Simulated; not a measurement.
# RuRh2: from a guess to a relaxed structure, part 2 of 2

The task: take a trial cell of RuRh2 to zero force and stress.

DFT PBE, scalar-relativistic, plane waves, PAW. The steps go on from the part before.

### Step 4. Spin check on a coarse mesh

File input.yaml:

```yaml
crystal:
  lattice:
    - [5.2433475146, 0.0, 0.0]
    - [0.0, 5.2433475146, 0.0]
    - [0.0, 0.0, 5.2433475146]
  atoms:
    - { symbol: Ru, position: [0.0, 0.0, 0.0], spin: 1.0 }
    - { symbol: Ru, position: [0.5, 0.5, 0.5], spin: 1.0 }
    - { symbol: Rh, position: [0.25, 0.25, 0.25], spin: 1.0 }
    - { symbol: Rh, position: [0.75, 0.75, 0.25], spin: 1.0 }
    - { symbol: Rh, position: [0.75, 0.25, 0.75], spin: 1.0 }
    - { symbol: Rh, position: [0.25, 0.75, 0.75], spin: 1.0 }
basis:
  ecutwfc: 420
kpoints:
  mp_grid: { grid: [4, 4, 4] }
hamiltonian:
  xc: pbe
scf:
  occupations: { method: gaussian, width: 0.1 }
  lower_state_search: "off"
output:
  forces: true
  stress: true
  eigenvalues: true
  populations: true
magnetization:
  spin_polarized: true
```

Command:

```sh
$ dft run input.yaml --threads 1 --pin off --max-ram 2560MiB --backend cpu --events-out ev --progress --plain --runs-dir out
```

Output, cut to the lines that bear on the results:

```text
[...]
SCF converged after 16 iterations
Magnetization: -0.0000 μB (50.0000 up, 50.0000 down)
Absolute magnetization: 0.0000 μB (∫|ρ↑−ρ↓|, with the PAW one-centre terms)
Spin contamination: 0.0000 ħ² per cell (⟨S²⟩ above its minimum at these occupations)
Per-site moments (μB) at R_I (Å): [(-2.166846475720289e-6, 0.9365548806309297), (-2.166846475813322e-6, 0.9365548806309297), (-1.1241160441948577e-6, 0.9365548806309297), (-1.1241160441964603e-6, 0.9365548806309297), (-1.1241160442363566e-6, 0.9365548806309297), (-1.1241160442377318e-6, [...]
Free energy (F): -37356.113126 eV
[...]
E sigma→0 (E₀):  -37356.082225 eV
Entropy (-TS):   -0.061800 eV (-10.300 meV/atom)
Fermi energy:    10.835000 eV
[...]
--- Forces (eV/Å), atoms counted from 1 ---
  atom   1  Ru     0.00000000    -0.00000000     0.00000000
  atom   2  Ru    -0.00000000    -0.00000000     0.00000000
  atom   3  Rh     0.00000000    -0.00000000    -0.00000000
  atom   4  Rh     0.00000000    -0.00000000     0.00000000
  atom   5  Rh     0.00000000     0.00000000     0.00000000
  atom   6  Rh     0.00000000    -0.00000000    -0.00000000
[...]
--- Stress (GPa, compression-positive) ---
       -0.036068      -0.000000       0.000000
       -0.000000      -0.036068       0.000000
        0.000000       0.000000      -0.036068
  P = ⅓ Tr σ = -0.0361 GPa (-0.361 kbar)
--- Band table (eV; the first three rows and the last of 20) ---
[...]
--- Löwdin populations: 6 sites ---
  site symbol       q [e]    m [muB]
     0     Ru     15.9149    -0.0000
     1     Ru     15.9149    -0.0000
     2     Rh     16.9542    -0.0000
     3     Rh     16.9542    -0.0000
     4     Rh     16.9542    -0.0000
     5     Rh     16.9542    -0.0000
  spilling = 0.003534 (of n_electrons = 100.000000)
```

It took 20 s on 1 thread of Arm Neoverse V1, shared host; peak memory 0.47 GiB.

Per atom:

```csv
atom,Löwdin electrons
Ru1,15.91
Ru2,15.91
Rh3,16.95
Rh4,16.95
Rh5,16.95
Rh6,16.95
```

The Löwdin counts miss 0.35 of the 100 electrons, which the atomic orbitals do not span, so they are no charges.

The same cell is solved with trial moments on Rh and Ru. The largest site moment that stays is 0.00 μB and the cell's total 0.00 μB. The workflow keeps spin only above 0.25 μB on a site, so the next run goes without spin.

### Step 5. Full relaxation

The end of the coarse run is made exact in the group found at a tolerance of 0.06 Å and reduced to its primitive cell.

File input.yaml:

```yaml
crystal:
  lattice:
    - [5.2433475146, 0.0, 0.0]
    - [0.0, 5.2433475146, 0.0]
    - [0.0, 0.0, 5.2433475146]
  atoms:
    - { symbol: Ru, position: [0.0, 0.0, 0.0] }
    - { symbol: Ru, position: [0.5, 0.5, 0.5] }
    - { symbol: Rh, position: [0.25, 0.25, 0.25] }
    - { symbol: Rh, position: [0.75, 0.75, 0.25] }
    - { symbol: Rh, position: [0.75, 0.25, 0.75] }
    - { symbol: Rh, position: [0.25, 0.75, 0.75] }
basis:
  ecutwfc: 420
kpoints:
  mp_grid: { grid: [8, 8, 8] }
hamiltonian:
  xc: pbe
scf:
  occupations: { method: gaussian, width: 0.1 }
output:
  forces: true
  stress: true
  eigenvalues: true
  write_density: true
  write_potential: true
  elf: true
  volumetric_format: npy
relax:
  adjacent_minimum: "off"
  f_tol: 0.01
  max_steps: 80
  cell: { stress_tol: 0.05 }
```

Command:

```sh
$ dft run input.yaml --threads 1 --pin off --max-ram 2560MiB --backend cpu --events-out ev --progress --plain --runs-dir out
```

Output, cut to the lines that bear on the results:

```text
Warning: RAYON_NUM_THREADS=1 ignored (pool sized by the plan → 1); use --threads N
[...]
Pseudopotentials: kind: paw
Pseudopotential: Ru, paw, valence charge 16, recommended cutoff 420 eV (normal), Ru.paw
Pseudopotential: Rh, paw, valence charge 17, recommended cutoff 420 eV (normal), Rh.paw
Functional definition: PBE
[...]
Crystal: 6 atoms, lattice volume = 144.154 Å³
Basis set: ecut = 420 eV, 2801 PW (Γ), exchange–correlation on 72×72×72 points (8 copies of the dense FFT grid, shifted against one another)
Bands: 60, of which v1, the nominal top of the filled ones, is band 50 counted from 1 (49 counted from 0)
Symmetry: 48 space group operations
Space group: Pn-3m (ITA 224), of the structure as read, at distance tolerance 5.2e-5 Å
k-points: 35 of 512
[...]
SCF iter   1: F=—  HF=-37356.158987 eV  |F-HF|=—  |Δ(HF+E_count)|=         —  Δρ=1.74e-2  dr2=2.49e-1  ethr=1.77e-3  ⟨swp⟩=5.9  Hψ=7239  notcnv=0
[...]
        0.014430       0.000000       0.000000
        0.000000       0.014430      -0.000000
        0.000000      -0.000000       0.014430
  P = ⅓ Tr σ = 0.0144 GPa (0.144 kbar)
--- Band table (eV; the first three rows and the last of 35) ---
[...]
--- Relaxed structure (2 steps of the walk, 2 accepted, 1 SCFs on fresh bases) ---
  F+E_penalty+E_count = -37356.11715215 eV   max|allowed force component| = 1.156e-17 eV/Å   (the final SCF, on the basis selected at the relaxed cell)
  cell:  # Å, volume = 143.9532 Å³
    - [5.240915390546754, -1.6049416203226965e-35, 4.012354050806741e-36]
    - [-1.6049416203226965e-35, 5.240915390546754, -1.2037062152420224e-35]
    - [2.0061770254033705e-35, -1.2037062152420224e-35, 5.240915390546754]
  atoms:
    - { symbol: Ru, position: [4.208751607248863e-36, 9.08707733383277e-37, 8.608810105736309e-37] }
    - { symbol: Ru, position: [0.5, 0.5, 0.5] }
    - { symbol: Rh, position: [0.25, 0.25, 0.25] }
    - { symbol: Rh, position: [0.75, 0.75, 0.25] }
    - { symbol: Rh, position: [0.75, 0.25, 0.75] }
    - { symbol: Rh, position: [0.25, 0.75, 0.75] }
```

Wall time 56 s (1 thread of Arm Neoverse V1, shared host); peak memory 0.52 GiB.

Relaxation path:

| step | energy from step 1 (eV/cell) | largest force component (eV/Å) | pressure (GPa) | volume (Å³) |
| --- | --- | --- | --- | --- |
| 1 | 0.0000 | 0.0000 | -0.12 | 144.15 |
| 2 | -0.0002 | 0.0000 | 0.01 | 143.95 |
| 3 | 0.0000 | 0.0000 | 0.01 | 143.95 |

Step 1 is the start. Step 3 repeats the geometry before it on a plane-wave basis chosen anew for that cell, so its energy need not be comparable with the rows above.

|  | before | after | change |
| --- | --- | --- | --- |
| a (Å) | 5.243 | 5.241 | 0.0 % |
| b (Å) | 5.243 | 5.241 | 0.0 % |
| c (Å) | 5.243 | 5.241 | 0.0 % |
| volume (Å³/atom) | 24.03 | 23.99 | -0.1 % |
| shortest distance (Å) | 2.270 | 2.269 | 0.0 % |
| space group (0.01 Å) | Pn-3m | Pn-3m | same |

Forces and stress were held to the start's 48 operations: a distortion of lower symmetry was not tested.

Density in a lattice plane of the grid's cell (edges 5.24 and 5.24 Å, at 0.250 of the third edge), which holds Rh.

Values in e/Å³, 12 rows by 12 columns:
```
 0.23  0.16  0.10  0.08  0.06  0.06  0.09  0.23  0.77  1.37  0.86  0.39
 0.22  0.10  0.06  0.05  0.04  0.06  0.15  0.75  4.69  8.19  4.50  0.86
 0.20  0.08  0.05  0.04  0.04  0.08  0.21  1.34  8.14 14.23  8.19  1.37
 0.14  0.06  0.04  0.04  0.06  0.11  0.23  0.82  4.49  8.14  4.69  0.77
 0.09  0.06  0.06  0.08  0.11  0.15  0.23  0.39  0.82  1.34  0.75  0.23
 0.07  0.09  0.15  0.21  0.23  0.23  0.24  0.23  0.23  0.21  0.15  0.09
 0.09  0.23  0.75  1.34  0.82  0.39  0.23  0.15  0.11  0.08  0.06  0.06
 0.14  0.77  4.69  8.14  4.49  0.82  0.23  0.11  0.06  0.04  0.04  0.06
 0.20  1.37  8.19 14.23  8.14  1.34  0.21  0.08  0.04  0.04  0.05  0.08
 0.22  0.86  4.50  8.19  4.69  0.75  0.15  0.06  0.04  0.05  0.06  0.10
 0.23  0.39  0.86  1.37  0.77  0.23  0.09  0.06  0.06  0.08  0.10  0.16
 0.24  0.23  0.22  0.20  0.14  0.09  0.07  0.09  0.14  0.20  0.22  0.23
```
Columns run along the first of these edges and rows up along the second, over one cell in 12 and 12 even steps from the bottom left corner. Atoms in the plane (fractional): Rh at (0.25, 0.25), Rh at (0.75, 0.75).

ELF in the same plane.

Values, 12 rows by 12 columns:
```
0.25 0.20 0.19 0.16 0.12 0.12 0.14 0.18 0.32 0.40 0.31 0.28
0.25 0.19 0.12 0.09 0.09 0.13 0.16 0.32 0.65 0.73 0.62 0.31
0.20 0.16 0.09 0.07 0.09 0.16 0.20 0.40 0.73 0.78 0.73 0.40
0.16 0.12 0.09 0.09 0.12 0.19 0.25 0.31 0.64 0.73 0.65 0.32
0.14 0.12 0.13 0.16 0.19 0.20 0.25 0.27 0.31 0.40 0.32 0.18
0.13 0.14 0.16 0.20 0.25 0.25 0.22 0.25 0.25 0.20 0.16 0.14
0.14 0.18 0.32 0.40 0.31 0.27 0.25 0.20 0.19 0.16 0.13 0.12
0.16 0.32 0.65 0.73 0.64 0.31 0.25 0.19 0.12 0.09 0.09 0.12
0.20 0.40 0.73 0.78 0.73 0.40 0.20 0.16 0.09 0.07 0.09 0.16
0.25 0.31 0.62 0.73 0.65 0.32 0.16 0.13 0.09 0.09 0.12 0.19
0.25 0.28 0.31 0.40 0.32 0.18 0.14 0.12 0.12 0.16 0.19 0.20
0.22 0.25 0.25 0.20 0.16 0.14 0.13 0.14 0.16 0.20 0.25 0.25
```
Columns run along the first of these edges and rows up along the second, over one cell in 12 and 12 even steps from the bottom left corner. Atoms in the plane (fractional): Rh at (0.25, 0.25), Rh at (0.75, 0.75).

Both are smooth fields of the valence electrons: close to the nuclei they are not physical.

### Step 6. What came out

The summary covers parts 1 to 2. Changes of volume or cell count from the first structure of part 1.

| quantity | value |
| --- | --- |
| symmetry at the end (tolerance 0.05 Å) | space group Pn-3m (No. 224) |
| conventional cell | a = 5.241 Å, b = 5.241 Å, c = 5.241 Å, α = 90.00°, β = 90.00°, γ = 90.00° |
| volume | 23.99 Å³/atom |
| energy over the elements | +2.14 eV/atom |
| gap on the mesh | none (metal) |

What this shows: The space group Pn-3m (No. 224) is kept, and the volume per atom grows by 82.5 % from the first guess. The formation energy is positive, so the separate elements lie lower. No finished test with a distortion of lower symmetry is shown, so the end may be a saddle point. Other magnetic orders were not searched.
